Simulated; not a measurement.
**AsFH4Si: saddle search for pyramidal inversion from a Python script**

A script is to give a saddle search for pyramidal inversion; the system is AsFH4Si. SMILES: F[SiH2][AsH2].

Computed with an electronic-structure code, driven from Python. Level of theory: MP2/def2-SVP.

### Step 1. The structure

Bond lengths: F1–Si2 1.643 Å, Si2–As3 2.291 Å, Si2–H4 1.465 Å, Si2–H5 1.477 Å, As3–H6 1.578 Å, As3–H7 1.597 Å. Angles: F1–Si2–As3 107.9°, F1–Si2–H4 112.0°, F1–Si2–H5 111.7°, As3–Si2–H4 107.6°, As3–Si2–H5 109.7°, H4–Si2–H5 107.8°, Si2–As3–H6 93.2°, Si2–As3–H7 93.6°, H6–As3–H7 91.9°.

No structure file is read: the coordinates are typed or built in the script.

### Step 2. The script

File asfh4si_ts.py:

```python
"""Inversion barrier of AsFH4Si: minimum and transition state."""

import itertools
import warnings

import dft as az
from ase.data import atomic_numbers, covalent_radii
import numpy as np

BASIS_SET = "def2-SVP"
LEVEL = "mp2"

GEOMETRY = """
F    -2.14310   -0.11320    0.26230
Si   -0.68090   -0.19610   -0.48140
As    0.92260   -0.40570    1.14090
H    -0.57650   -1.36320   -1.36030
H    -0.41350    1.00790   -1.29430
H     0.82750    1.11450    1.55460
H     2.12520   -0.11220    0.13260
"""

warnings.simplefilter("ignore", az.DeckWarning)

molecule = az.Crystal.molecule()
for line in GEOMETRY.strip().splitlines():
    symbol, *xyz = line.split()
    molecule = molecule.atom(symbol, [float(v) for v in xyz])

job = molecule.calculation()
job = job.basis(gaussian=BASIS_SET).correlation(LEVEL, electrons="valence")
symbols = [site.symbol for site in molecule.cartesian_sites]
start = np.array([site.position_ang for site in molecule.cartesian_sites], dtype=float)
summary = job.relax(force_tolerance=0.005, max_steps=100).run(threads=1).report
end = np.array(summary["positions_ang"])

# start with the apex atom pushed most of the way into the plane of its neighbours
a, b, d = end[[1, 5, 6]]
normal = np.cross(b - a, d - a)
normal /= np.linalg.norm(normal)
flat = end.copy()
flat[2] -= 0.8 * ((end[2] - a) @ normal) * normal
guess = np.zeros_like(flat)
guess[2] = normal
near = az.Crystal.molecule()
for symbol, place in zip(symbols, flat):
    near = near.atom(symbol, place.tolist())
search = (
    near.calculation()
    .basis(gaussian=BASIS_SET)
    .correlation(LEVEL, electrons="valence")
    .saddle(mode_guess=guess.tolist(), force_tolerance=0.01, max_steps=40)
)
steps = []
top = search.session().plan().execute(on_event=lambda e: steps.append(e["data"]) if e["event"] == "saddle_step" else None).report
for s in steps:
    print(f"step {s['step']:2d}  E = {s['lagrangian_ev']:.5f} eV  force {s['allowed_force_max_ev_ang']:.4f} eV/A  curvature {s['curvature_ev_ang2']:.3f} eV/A^2")
print(f"minimum {summary['free_energy_ev']:.5f} eV, saddle {top['free_energy_ev']:.5f} eV")
print(f"electronic barrier {23.060548 * (top['free_energy_ev'] - summary['free_energy_ev']):.2f} kcal/mol")
saddle = np.array(top["positions_ang"])
# pairs closer than 1.2 times the sum of covalent radii, before or after
radius = [covalent_radii[atomic_numbers[s]] for s in symbols]
span = lambda where, i, j: np.linalg.norm(where[i] - where[j])
bonded = [(i, j) for i, j in itertools.combinations(range(len(symbols)), 2) if min(span(end, i, j), span(saddle, i, j)) < 1.2 * (radius[i] + radius[j])]
print("pair        before    after (A)")
for i, j in bonded:
    print(f"{symbols[i]}{i}-{symbols[j]}{j}".ljust(10), f"{span(end, i, j):8.4f} {span(saddle, i, j):8.4f}")
```

### Step 3. The run

Started as:

```bash
$ python asfh4si_ts.py
```

What it wrote:

```text
step  1  E = -71426.33927 eV  force 9.8540 eV/A  curvature -35.932 eV/A^2
step  2  E = -71428.07393 eV  force 5.5817 eV/A  curvature -24.437 eV/A^2
step  3  E = -71428.96083 eV  force 2.8098 eV/A  curvature -16.832 eV/A^2
step  4  E = -71429.42388 eV  force 0.6924 eV/A  curvature -9.751 eV/A^2
step  5  E = -71429.46214 eV  force 0.2550 eV/A  curvature -8.768 eV/A^2
step  6  E = -71429.48086 eV  force 0.3023 eV/A  curvature -8.018 eV/A^2
step  7  E = -71429.48996 eV  force 0.3814 eV/A  curvature -7.914 eV/A^2
step  8  E = -71429.50285 eV  force 0.2864 eV/A  curvature -8.102 eV/A^2
step  9  E = -71429.51251 eV  force 0.1545 eV/A  curvature -8.214 eV/A^2
step 10  E = -71429.52757 eV  force 0.2358 eV/A  curvature -8.035 eV/A^2
step 11  E = -71429.53640 eV  force 0.2985 eV/A  curvature -8.227 eV/A^2
step 12  E = -71429.54737 eV  force 0.2070 eV/A  curvature -7.959 eV/A^2
step 13  E = -71429.54281 eV  force 0.2860 eV/A  curvature -8.728 eV/A^2
step 14  E = -71429.54893 eV  force 0.0822 eV/A  curvature -8.260 eV/A^2
step 15  E = -71429.54958 eV  force 0.0451 eV/A  curvature -8.224 eV/A^2
step 16  E = -71429.55017 eV  force 0.0381 eV/A  curvature -8.249 eV/A^2
step 17  E = -71429.55026 eV  force 0.0621 eV/A  curvature -8.254 eV/A^2
step 18  E = -71429.55058 eV  force 0.0130 eV/A  curvature -8.312 eV/A^2
step 19  E = -71429.55060 eV  force 0.0032 eV/A  curvature -8.315 eV/A^2
minimum -71430.63497 eV, saddle -71429.55060 eV
electronic barrier 25.01 kcal/mol
pair        before    after (A)
F0-Si1       1.6324   1.6305
Si1-As2      2.3602   2.2532
Si1-H3       1.4780   1.4722
Si1-H4       1.4776   1.4722
As2-H5       1.5083   1.4694
As2-H6       1.5111   1.4693
```

Run time: 5.2 min. Hardware: 1 thread of Arm Neoverse V2, shared host; peak memory 0.25 GiB.

### Step 4. The runs side by side

The 2 runs, in the order started:

```csv
run,kind of run,energy from run 1 (eV),SCF cycles in all,CPU time (s)
1,relaxation,0.0000,132,37
2,saddle search,1.0844,950,270
```

### Step 5. Path of the relaxation of run 1

Relaxation path:

```
step  energy from step 1 (eV)  largest force component (eV/Å)
   1                   0.0000                          1.6503
   2                  -0.1434                          0.4335
   3                  -0.1753                          0.3500
   4                  -0.1842                          0.2091
   5                  -0.1864                          0.0241
   6                  -0.1868                          0.0114
   7                  -0.1742                          0.5019
   8                  -0.1869                          0.0079
   9                  -0.1870                          0.0160
  10                  -0.1870                          0.0083
  11                  -0.1870                          0.0007
```

Step 1 is the start. Step 7 was tried and not accepted.

Before: Bond lengths: F1–Si2 1.643 Å, Si2–As3 2.291 Å, Si2–H4 1.465 Å, Si2–H5 1.477 Å, As3–H6 1.578 Å, As3–H7 1.597 Å. Angles: F1–Si2–As3 107.9°, F1–Si2–H4 112.0°, F1–Si2–H5 111.7°, As3–Si2–H4 107.6°, As3–Si2–H5 109.7°, H4–Si2–H5 107.8°, Si2–As3–H6 93.2°, Si2–As3–H7 93.6°, H6–As3–H7 91.9°.

After: Bond lengths: F1–Si2 1.632 Å, Si2–As3 2.360 Å, Si2–H4 1.478 Å, Si2–H5 1.478 Å, As3–H6 1.508 Å, As3–H7 1.511 Å. Angles: F1–Si2–As3 108.3°, F1–Si2–H4 108.6°, F1–Si2–H5 107.6°, As3–Si2–H4 108.5°, As3–Si2–H5 113.8°, H4–Si2–H5 109.9°, Si2–As3–H6 93.1°, Si2–As3–H7 90.6°, H6–As3–H7 93.1°.

### Step 6. Summary of results

| quantity | value |
| --- | --- |
| runs compared | 2 |
| moves of the relaxation of run 1 | 9 |
| energy gained in run 1 | 0.187 eV |
| last largest force component of run 1 | 0.0007 eV/Å |

**Reading.** In CPU time, run 2 (saddle search) cost about 7.4 times as much as run 1 (relaxation). Run 1: The relaxation took 9 moves; the largest shift is 0.145 Å, of atom 5 (H). The energies are electronic: no zero-point or thermal terms, and the basis set is short of its limit. No separate frequency run checks the order of the saddle point.
